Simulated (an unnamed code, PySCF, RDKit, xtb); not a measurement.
**Solving CBr3F, step by step**

Task: start from the formula CBr3F, draw up candidate structures, narrow them down in stages, and characterise the one that lies lowest at 200 K.

The funnel: GFN2-xTB relaxations, single points with a density functional, relaxations at B3LYP-D3(BJ)/def2-SVP, harmonic vibrations, and a last energy at a higher level. All values are calculated.

7 further runs of the same task are left out: 7 set aside as unsound or not needed.

## 1. Candidates

All bonding patterns within simple valence rules are listed by program: one Lewis structure each, at most two rings and one unusual centre or charged pair. O–O, O–halogen and N–halogen bonds and N–N–N chains are not drawn. That gives 1 candidate.

```tsv
label	SMILES	spin
c608	FC(Br)(Br)Br	singlet
```

Candidates are built by distance geometry, with a force field where one applies, in up to four conformers (letters a to d). 6 starts with atoms placed at random are added, to find patterns that the rules miss.

## 2. Search with GFN2-xTB

All 7 starts are relaxed the same way. One of them, c608a (enumerated, embedded by distance geometry and MMFF94), in full:

File start.xyz:

```xyz
5
c608a
C     -0.309822    -1.565661    -1.379378
Br    -0.319968    -0.336149    -2.880058
Br    -1.954129    -2.727148    -1.498659
Br    -0.400027    -0.608910     0.280663
F      0.686948    -2.356319    -1.410990
```

On the command line:

```
$ xtb start.xyz --gfn 2 --opt
```

Log, cut to the lines that bear on the results:

```text
* xtb version 6.7.1
[...]
          :  # basis functions                  38          :
[...]
          :  # electrons                        32          :
[...]
          :  Hamiltonian                  GFN2-xTB          :
[...]
          :  net charge                          0          :
          :  unpaired electrons                  0          :
[...]
   *** convergence criteria satisfied after 14 iterations ***
[...]
   *** GEOMETRY OPTIMIZATION CONVERGED AFTER 9 ITERATIONS ***
[...]
   *** convergence criteria satisfied after 3 iterations ***
[...]
         ::                     SUMMARY                     ::
         :::::::::::::::::::::::::::::::::::::::::::::::::::::
         :: total energy             -19.086392287469 Eh    ::
         :: gradient norm              0.000170374780 Eh/a0 ::
         :: HOMO-LUMO gap              3.633391996239 eV    ::
         ::.................................................::
         :: SCC energy               -19.113045443293 Eh    ::
         :: -> isotropic ES            0.019054377534 Eh    ::
         :: -> anisotropic ES          0.009039831850 Eh    ::
         :: -> anisotropic XC         -0.008213784928 Eh    ::
         :: -> dispersion             -0.005339411458 Eh    ::
         :: repulsion energy           0.026653155823 Eh    ::
         :: add. restraining           0.000000000000 Eh    ::
         :: total charge               0.000000000000 e     ::
         :::::::::::::::::::::::::::::::::::::::::::::::::::::
[...]
        16        2.0000           -0.4635682             -12.6143 (HOMO)
        17                         -0.3300435              -8.9809 (LUMO)
[...]
     #   Z          covCN         q      C6AA      α(0)
     1   6          3.528     0.319    16.827     6.033
     2  35          1.566    -0.055   186.552    22.022
     3  35          1.565    -0.055   186.555    22.023
     4  35          1.566    -0.055   186.547    22.022
     5   9          0.996    -0.153    10.756     3.875
[...]
     #   Z sym  total        # sym  WBO       # sym  WBO       # sym  WBO
 ---------------------------------------------------------------------------
     1   6      3.901 --     5      1.023     4      0.959     2      0.959
                             3      0.959
     2  35      1.128 --     1      0.959
     3  35      1.128 --     1      0.959
     4  35      1.128 --     1      0.959
     5   9      1.175 --     1      1.023
 ---------------------------------------------------------------------------
[...]
molecular dipole:
                 x           y           z       tot (Debye)
 q only:       -0.153       0.109       0.006
   full:        0.282      -0.200      -0.009       0.879
molecular quadrupole (traceless):
[...]
          | TOTAL ENERGY              -19.086392287469 Eh   |
          | GRADIENT NORM               0.000170374780 Eh/α |
          | HOMO-LUMO GAP               3.633391996239 eV   |
           -------------------------------------------------
[...]
```

## 3. Distinct minima at GFN2-xTB

7 of the 7 relaxations converged; 1 ended on a minimum already found. 6 distinct structures remain:

```tsv
label	start	SMILES after	spin	energy (kcal/mol)	note
c608a	drawn and random	FC(Br)(Br)Br	singlet	0.0	
c382	random	BrBr.F[C]Br	singlet	46.8	fell apart
c879	random	[F][Br][C]([Br])[Br] ‡	singlet	54.3	
c536	random	Br[C]Br.FBr	singlet	79.2	fell apart
c413	random	Br[C]Br.FBr	singlet	79.3	fell apart
c814	random	[F][C][Br]([Br])[Br] ‡	singlet	83.0
```

‡ marks the bonded skeleton alone, with all bonds drawn single: no Lewis structure was assigned that passes a check against the bond lengths.

## 4. Screening with a density functional

A choice of the minima (the low ones first, few conformers of a pattern, up to a cap) and the lowest that fell apart get a single point at r2SCAN-D4/def2-SVP on the tight-binding geometry, and one at HF/STO-3G for comparison. The lowest singlets are also tried as triplets at the same geometry (label ending in t). The first, c608a:

File input.yaml:

```yaml
crystal:
  periodic: [false, false, false]
  atoms:
    - {symbol: C, position_ang: [-0.370203, -1.581787, -1.380410]}
    - {symbol: Br, position_ang: [-0.309263, -0.346106, -2.882986]}
    - {symbol: Br, position_ang: [-1.943851, -2.720552, -1.508225]}
    - {symbol: Br, position_ang: [-0.383770, -0.599529, 0.299316]}
    - {symbol: F, position_ang: [0.710088, -2.346213, -1.416117]}
basis:
  gaussian: {orbitals: def2-SVP}
hamiltonian: {xc: {name: r2SCAN}, dispersion: d4}
scf: {lower_state_search: "off"}
```

On the command line:

```
$ dft run input.yaml --threads 2 --pin off --max-ram 4350MiB --events-out events.jsonl --progress --plain --runs-dir runs
```

Log, cut to the lines that bear on the results:

```text
Warning: RAYON_NUM_THREADS=2 ignored (pool sized by the plan → 2); use --threads N
Functional definition: r2SCAN
  name "r2SCAN"
[...]
1341 factors; their error is unknown
[...]
mean field -213861.41355856 eV, -7859.2619878046 hartree, gradient 4.2e-6 eV, S^2 0.000000; 0 other end points of the search recorded, 0 dependent functions left out
reference -213861.41356457 eV, -7859.2619880252 hartree; 60, 60 occupied and 64, 64 virtual orbitals, 1341 factors
Total energy: -213861.45732987 eV, -7859.2635963706 hartree
Checks for a lower state left out: stability, starts, cluster_reference, orbital_swaps, neighbouring_geometries, increment
```

Wall time 5.1 s (2 threads of Arm Neoverse N1, shared host).

Relative energies in kcal/mol, each column from its lowest structure that stays in one piece:

```tsv
label	SMILES	spin	GFN2-xTB	HF/STO-3G	r2SCAN-D4/def2-SVP
c608a	FC(Br)(Br)Br	singlet	0.0	0.0	0.0
c382	BrBr.F[C]Br	singlet	46.8	65.6	66.0
c879	[F][Br][C]([Br])[Br] ‡	singlet	54.3	181.2	69.7
c608at	FC(Br)(Br)Br	triplet	–	–	92.1
c879t	[F][Br][C]([Br])[Br] ‡	triplet	–	–	102.0
c814	[F][C][Br]([Br])[Br] ‡	singlet	83.0	210.0	106.7
c814t	[F][C][Br]([Br])[Br] ‡	triplet	–	–	115.9
```

‡ marks the bonded skeleton alone, with all bonds drawn single: no Lewis structure was assigned that passes a check against the bond lengths.

## 5. Refinement at B3LYP-D3(BJ)/def2-SVP

3 candidates are relaxed at B3LYP-D3(BJ)/def2-SVP (chosen among the lowest in one piece, with other spins of them); 1 did not finish. The first, c608a:

Edit input.yaml of step 4 so:

```diff
@@ -9,4 +9,10 @@
 basis:
-  gaussian: {orbitals: def2-SVP}
-hamiltonian: {xc: {name: r2SCAN}, dispersion: d4}
-scf: {lower_state_search: "off"}
+  gaussian:
+    orbitals: def2-SVP
+hamiltonian:
+  xc: {name: B3LYP}
+  dispersion: d3bj
+scf:
+  lower_state_search: off
+relax:
+  f_tol: 0.003
```

On the command line:

```
$ dft run input.yaml --threads 2 --pin off --max-ram 4350MiB --events-out events.jsonl --progress --plain --runs-dir runs
```

Log, cut to the lines that bear on the results:

```text
Warning: RAYON_NUM_THREADS=2 ignored (pool sized by the plan → 2); use --threads N
[...]
Functional definition: B3LYP
  name "B3LYP"
[...]
1294 factors; integrals over basis functions are off by at most 1.9e-4 eV
[...]
mean field -213865.67991460 eV, -7859.4187734971 hartree, gradient 7.1e-6 eV, S^2 0.000000; 0 other end points of the search recorded, 0 dependent functions left out
[...]
reference -213865.68015247 eV, -7859.4187822387 hartree; 60, 60 occupied and 64, 64 virtual orbitals, 1294 factors
relax step   1: F+E_penalty+E_count = -213866.04714810 eV  Δ(F+E_penalty+E_count) = +0.000e0 eV  max|allowed force component| = 2.478e-1 eV/Å  Δτ_max = 0.0000 Å  (14 SCF iters, accepted)
[...]
relax step   3: F+E_penalty+E_count = -213866.05145787 eV  Δ(F+E_penalty+E_count) = -2.836e-4 eV  max|allowed force component| = 5.614e-3 eV/Å  Δτ_max = 0.0046 Å  (14 SCF iters, accepted)
[...]
relax step   4: F+E_penalty+E_count = -213866.05146190 eV  Δ(F+E_penalty+E_count) = -4.038e-6 eV  max|allowed force component| = 1.881e-3 eV/Å  Δτ_max = 0.0005 Å  (13 SCF iters, accepted)
Total energy: -213866.05170026 eV, -7859.4324363683 hartree
Atom 0 at    -0.372582    -1.580254    -1.380537 Å, force    -0.001881     0.001229     0.000014 eV/Å
Atom 1 at    -0.305818    -0.340745    -2.892397 Å, force     0.000088    -0.000300     0.000290 eV/Å
Atom 2 at    -1.950300    -2.729547    -1.509022 Å, force     0.000395     0.000182     0.000032 eV/Å
Atom 3 at    -0.380875    -0.595683     0.309756 Å, force     0.000074    -0.000205    -0.000266 eV/Å
Atom 4 at     0.712576    -2.347958    -1.416223 Å, force     0.001324    -0.000906    -0.000070 eV/Å
Dipole moment:    -0.071051     0.050271     0.002342 e Å
Checks for a lower state left out: stability, starts, cluster_reference, orbital_swaps, neighbouring_geometries, increment
```

It took 24 s on 2 threads of Arm Neoverse N1, shared host.

Energy change by step (eV): 0.0000, -0.0040, -0.0043, -0.0043.

After the run. Bond lengths: C1–Br2 1.956 Å, C1–Br3 1.956 Å, C1–Br4 1.956 Å, C1–F5 1.330 Å. Angles: Br2–C1–Br3 110.4°, Br2–C1–Br4 110.4°, Br2–C1–F5 108.5°, Br3–C1–Br4 110.4°, Br3–C1–F5 108.5°, Br4–C1–F5 108.5°.

## 6. After refinement

```tsv
label	spin	r2SCAN-D4/def2-SVP (kcal/mol)	B3LYP-D3(BJ)/def2-SVP, relaxed (kcal/mol)	time
c608a	singlet	0.0	0.0	24 s
c879	singlet	69.7	71.2	67 s
```

c608a: Bond lengths: C1–Br2 1.956 Å, C1–Br3 1.956 Å, C1–Br4 1.956 Å, C1–F5 1.330 Å. Angles: Br2–C1–Br3 110.4°, Br2–C1–Br4 110.4°, Br2–C1–F5 108.5°, Br3–C1–Br4 110.4°, Br3–C1–F5 108.5°, Br4–C1–F5 108.5°.

c879: Bond lengths: C1–Br2 1.877 Å, C1–Br3 1.877 Å, C1–Br4 1.855 Å, Br4–F5 1.969 Å. Angles: Br2–C1–Br3 114.8°, Br2–C1–Br4 121.1°, Br3–C1–Br4 121.1°, C1–Br4–F5 153.4°.

## 7. Harmonic analysis of the finalists

The lowest few in one piece go on as finalists. Harmonic vibrations at B3LYP-D3(BJ)/def2-SVP test each finalist and give the zero-point energy and the thermal terms. The first, c608a:

File input.yaml:

```yaml
crystal:
  periodic: [false, false, false]
  atoms:
    - {symbol: C, position_ang: [-0.372582, -1.580254, -1.380537]}
    - {symbol: Br, position_ang: [-0.305818, -0.340745, -2.892397]}
    - {symbol: Br, position_ang: [-1.950300, -2.729547, -1.509022]}
    - {symbol: Br, position_ang: [-0.380875, -0.595683, 0.309756]}
    - {symbol: F, position_ang: [0.712576, -2.347958, -1.416223]}
basis:
  gaussian:
    orbitals: def2-SVP
hamiltonian:
  xc: {name: B3LYP}
  dispersion: d3bj
scf:
  lower_state_search: off
phonons: {}
```

On the command line:

```
$ dft run input.yaml --threads 2 --pin off --max-ram 4350MiB --events-out events.jsonl --progress --plain --runs-dir runs
```

Log, cut to the lines that bear on the results:

```text
Warning: RAYON_NUM_THREADS=2 ignored (pool sized by the plan → 2); use --threads N
Functional definition: B3LYP
  name "B3LYP"
[...]
1296 factors; integrals over basis functions are off by at most 3.0e-4 eV
[...]
mean field -213865.68582311 eV, -7859.4189906309 hartree, gradient 7.5e-6 eV, S^2 0.000000; 0 other end points of the search recorded, 0 dependent functions left out
[...]
reference -213865.68606147 eV, -7859.4189993904 hartree; 60, 60 occupied and 64, 64 virtual orbitals, 1296 factors
[...]
1296 factors; integrals over basis functions are off by at most 3.0e-4 eV
mean field -213865.68569915 eV, -7859.4189860753 hartree, gradient 1.4e-6 eV, S^2 0.000000; 0 other end points of the search recorded, 0 dependent functions left out
[...]
reference -213865.68593753 eV, -7859.4189948358 hartree; 60, 60 occupied and 64, 64 virtual orbitals, 1296 factors
[...]
reference -213865.68604309 eV, -7859.4189987149 hartree; 60, 60 occupied and 64, 64 virtual orbitals, 1296 factors
Total energy: -213866.05170100 eV, -7859.4324363952 hartree
Atom 0 at    -0.372582    -1.580254    -1.380537 Å, force    -0.001856     0.001254    -0.000041 eV/Å
Atom 1 at    -0.305818    -0.340745    -2.892397 Å, force     0.000063    -0.000287     0.000295 eV/Å
Atom 2 at    -1.950300    -2.729547    -1.509022 Å, force     0.000378     0.000171     0.000030 eV/Å
Atom 3 at    -0.380875    -0.595683     0.309756 Å, force     0.000098    -0.000231    -0.000283 eV/Å
Atom 4 at     0.712576    -2.347958    -1.416223 Å, force     0.001317    -0.000907    -0.000001 eV/Å
Dipole moment:    -0.071053     0.050270     0.002342 e Å
Vibrations: 147.87 147.87 215.51 304.30 304.31 397.06 717.66 717.69 1138.79 cm⁻¹, zero-point energy 0.253613 eV
Checks for a lower state left out: stability, starts, cluster_reference, orbital_swaps, neighbouring_geometries, increment
```

Run time: 1.8 min. Hardware: 2 threads of Arm Neoverse N1, shared host.

## 8. Thermal terms of the finalists

At 200 K and 1 atm, ideal gas, rigid rotor and harmonic oscillator:

```tsv
label	SMILES	spin	point group	lowest mode (cm⁻¹)	zero-point (kcal/mol)	G − E (kcal/mol)
c608a	FC(Br)(Br)Br	singlet	C3v	148	5.8	-6.7
c879	[F][Br][C]([Br])[Br] ‡	singlet	Cs	54	4.6	-9.0
```

‡ marks the bonded skeleton alone, with all bonds drawn single: no Lewis structure was assigned that passes a check against the bond lengths.

## 9. Last filter: a higher level

Each finalist gets a single point at CCSD(T)/def2-SVP + MP2/def2-TZVPP - MP2/def2-SVP.

c608a, CCSD(T)/def2-SVP:

Edit input.yaml of step 7 so:

```diff
@@ -9,9 +9,3 @@
 basis:
-  gaussian:
-    orbitals: def2-SVP
-hamiltonian:
-  xc: {name: B3LYP}
-  dispersion: d3bj
-scf:
-  lower_state_search: off
-phonons: {}
+  gaussian: {orbitals: def2-SVP}
+correlation: {method: ccsd_t, frozen_orbitals: {F: 1, Br: 9, C: 1}}
```

On the command line:

```
$ dft run input.yaml --threads 2 --pin off --max-ram 4350MiB --events-out events.jsonl --progress --plain --runs-dir runs
```

Log, cut to the lines that bear on the results:

```text
Warning: RAYON_NUM_THREADS=2 ignored (pool sized by the plan → 2); use --threads N
Functional definition: HF
  name "HF"
[...]
1183 factors; integrals over basis functions are off by at most 1.4e-3 eV
[...]
mean field -213703.11210768 eV, -7853.4445167854 hartree, gradient 1.6e-6 eV, S^2 0.000000; 0 other end points of the search recorded, 0 dependent functions left out
29 core orbitals not correlated: weight in the atoms' cores, before any rotation towards them, 1.000 or more for the frozen orbitals, at most 0.000 for the correlated occupied ones
reference -213703.11210768 eV, -7853.4445167854 hartree; 31, 31 occupied and 64, 64 virtual orbitals, 1183 factors
second order -27.73404294 eV of doubles, -0.00000000 eV of singles
cycle   1  -27.10625408 eV  change    6.3e-1 eV  update   1.1e-1
[...]
cycle   9  -27.80758019 eV  change   -3.5e-5 eV  update   2.4e-5
perturbative correction -0.73831396 eV, -0.0271325375 hartree
Total energy: -213731.65800183 eV, -7854.4935590461 hartree
```

Wall time 26 s (2 threads of Arm Neoverse N1, shared host).

## 10. c608a at MP2/def2-TZVPP

Edit input.yaml of step 9 so:

```diff
@@ -9,3 +9,3 @@
 basis:
-  gaussian: {orbitals: def2-SVP}
-correlation: {method: ccsd_t, frozen_orbitals: {F: 1, Br: 9, C: 1}}
+  gaussian: {orbitals: def2-TZVPP}
+correlation: {method: mp2, frozen_orbitals: {F: 1, Br: 9, C: 1}}
```

On the command line:

```
$ dft run input.yaml --threads 2 --pin off --max-ram 4350MiB --events-out events.jsonl --progress --plain --runs-dir runs
```

Log:

```text
Warning: RAYON_NUM_THREADS=2 ignored (pool sized by the plan → 2); use --threads N
Functional definition: HF
  name "HF"
  exchange = exact_x
  correlation = 0
1403 factors; integrals over basis functions are off by at most 5.2e-4 eV
mean field evaluation 1: about -213729.5526 eV, gradient 3.9e1 eV
mean field evaluation 2: about -213729.8018 eV, gradient 3.9e1 eV
mean field evaluation 4: about -213733.6312 eV, gradient 3.3e0 eV
mean field evaluation 8: about -213733.7059 eV, gradient 4.0e-1 eV
mean field evaluation 16: about -213733.7068 eV, gradient 2.4e-6 eV
mean field -213733.70675596 eV, -7854.5688493719 hartree, gradient 2.4e-6 eV, S^2 0.000000; 0 other end points of the search recorded, 0 dependent functions left out
29 core orbitals not correlated: weight in the atoms' cores, before any rotation towards them, 1.000 or more for the frozen orbitals, at most 0.000 for the correlated occupied ones
reference -213733.70675596 eV, -7854.5688493719 hartree; 31, 31 occupied and 146, 146 virtual orbitals, 1403 factors
second order -33.89852843 eV of doubles, -0.00000000 eV of singles
Total energy: -213767.60528439 eV, -7855.8145973145 hartree
```

Run time: 16 s. Hardware: 2 threads of Arm Neoverse N1, shared host.

## 11. c879 at CCSD(T)/def2-SVP

File input.yaml:

```yaml
crystal:
  periodic: [false, false, false]
  atoms:
    - symbol: C
      position_ang: [0.288210, -0.400934, -0.110296]
    - symbol: Br
      position_ang: [-1.268286, -0.959234, -0.999068]
    - symbol: Br
      position_ang: [0.914570, -1.588744, 1.201603]
    - symbol: Br
      position_ang: [0.805837, 1.380227, -0.114203]
    - symbol: F
      position_ang: [0.709378, 3.243896, 0.514603]
basis:
  gaussian:
    orbitals: def2-SVP
correlation:
  method: ccsd_t
  frozen_orbitals: {F: 1, Br: 9, C: 1}
```

On the command line:

```
$ dft run input.yaml --threads 2 --pin off --max-ram 4350MiB --events-out events.jsonl --progress --plain --runs-dir runs
```

Log, cut to the lines that bear on the results:

```text
Warning: RAYON_NUM_THREADS=2 ignored (pool sized by the plan → 2); use --threads N
Functional definition: HF
  name "HF"
[...]
1181 factors; integrals over basis functions are off by at most 7.7e-4 eV
[...]
mean field -213698.78692058 eV, -7853.2855690910 hartree, gradient 2.1e-6 eV, S^2 0.000000; 0 other end points of the search recorded, 0 dependent functions left out; unrestricted orbitals would lower it
29 core orbitals not correlated: weight in the atoms' cores, before any rotation towards them, 1.000 or more for the frozen orbitals, at most 0.000 for the correlated occupied ones
reference -213698.78692058 eV, -7853.2855690910 hartree; 31, 31 occupied and 64, 64 virtual orbitals, 1181 factors
second order -28.52612389 eV of doubles, -0.00000000 eV of singles
cycle   1  -27.33980972 eV  change     1.2e0 eV  update   2.0e-1
[...]
cycle  14  -28.43060122 eV  change    5.8e-5 eV  update   4.1e-5
perturbative correction -1.02083860 eV, -0.0375151266 hartree
Total energy: -213728.23836040 eV, -7854.3678895415 hartree
```

Wall time 73 s (2 threads of Arm Neoverse N1, shared host); peak memory 0.67 GiB.

For c879 the log finds that unrestricted Hartree-Fock orbitals lie lower, a sign to watch the closed-shell reference there.

## 12. The ranking

Energies in kcal/mol from c608a; G adds the thermal terms to the CCSD(T)/def2-SVP + MP2/def2-TZVPP - MP2/def2-SVP energy. The columns left of the relaxed level are at the tight-binding geometries.

```tsv
label	SMILES	spin	GFN2-xTB	HF/STO-3G	r2SCAN-D4/def2-SVP	B3LYP-D3(BJ)/def2-SVP	HF/def2-SVP	MP2/def2-SVP	CCSD(T)/def2-SVP + MP2/def2-TZVPP - MP2/def2-SVP	G	share at equilibrium	T1
c608a	FC(Br)(Br)Br	singlet	0.0	0.0	0.0	0.0	0.0	0.0	0.0	0.0	100.0 %	0.008
c879	[F][Br][C]([Br])[Br] ‡	singlet	54.3	181.2	69.7	71.2	99.7	81.5	68.0	65.7	< 0.1 %	0.022
```

‡ marks the bonded skeleton alone, with all bonds drawn single: no Lewis structure was assigned that passes a check against the bond lengths.

Lowest found: c608a, `FC(Br)(Br)Br`, a singlet of point group C3v. Bond lengths: C1–Br2 1.956 Å, C1–Br3 1.956 Å, C1–Br4 1.956 Å, C1–F5 1.330 Å. Angles: Br2–C1–Br3 110.4°, Br2–C1–Br4 110.4°, Br2–C1–F5 108.5°, Br3–C1–Br4 110.4°, Br3–C1–F5 108.5°, Br4–C1–F5 108.5°.

```xyz
5

C    -0.3726   -1.5803   -1.3805
Br   -0.3058   -0.3407   -2.8924
Br   -1.9503   -2.7295   -1.5090
Br   -0.3809   -0.5957    0.3098
F     0.7126   -2.3480   -1.4162
```

## 13. Density, orbitals and dipole (PBE0/def2-TZVPD)

File input.yaml:

```yaml
crystal:
  periodic: [false, false, false]
  atoms:
    - symbol: C
      position_ang: [-0.372582, -1.580254, -1.380537]
    - symbol: Br
      position_ang: [-0.305818, -0.340745, -2.892397]
    - symbol: Br
      position_ang: [-1.950300, -2.729547, -1.509022]
    - symbol: Br
      position_ang: [-0.380875, -0.595683, 0.309756]
    - symbol: F
      position_ang: [0.712576, -2.347958, -1.416223]
basis:
  gaussian:
    orbitals: def2-TZVPD
hamiltonian:
  xc: {name: PBE0}
output: {forces: true, orbitals: {seedname: orbitals}}
```

On the command line:

```
$ dft run input.yaml --threads 2 --pin off --max-ram 4350MiB --events-out events.jsonl --progress --plain --runs-dir runs
```

Log, cut to the lines that bear on the results:

```text
Warning: RAYON_NUM_THREADS=2 ignored (pool sized by the plan → 2); use --threads N
Functional definition: PBE0
  name "PBE0"
[...]
1787 factors; their error is unknown
[...]
mean field -213865.76042516 eV, -7859.4217322056 hartree, gradient 5.3e-5 eV, S^2 0.000000; 0 other end points of the search recorded, 0 dependent functions left out
[...]
reference -213865.76047164 eV, -7859.4217339137 hartree; 60, 60 occupied and 188, 188 virtual orbitals, 1787 factors
Total energy: -213865.76047164 eV, -7859.4217339137 hartree
Atom 0 at    -0.372582    -1.580254    -1.380537 Å, force    -0.170941     0.120931     0.005617 eV/Å
Atom 1 at    -0.305818    -0.340745    -2.892397 Å, force    -0.020038    -0.280867     0.346801 eV/Å
Atom 2 at    -1.950300    -2.729547    -1.509022 Å, force     0.357025     0.266862     0.029606 eV/Å
Atom 3 at    -0.380875    -0.595683     0.309756 Å, force    -0.002837    -0.222373    -0.387364 eV/Å
Atom 4 at     0.712576    -2.347958    -1.416223 Å, force    -0.163209     0.115448     0.005340 eV/Å
Dipole moment:    -0.064958     0.045958     0.002141 e Å
```

It took 34 s on 2 threads of Arm Neoverse N1, shared host; peak memory 1.2 GiB.

(Continued in part 2 of 2.)
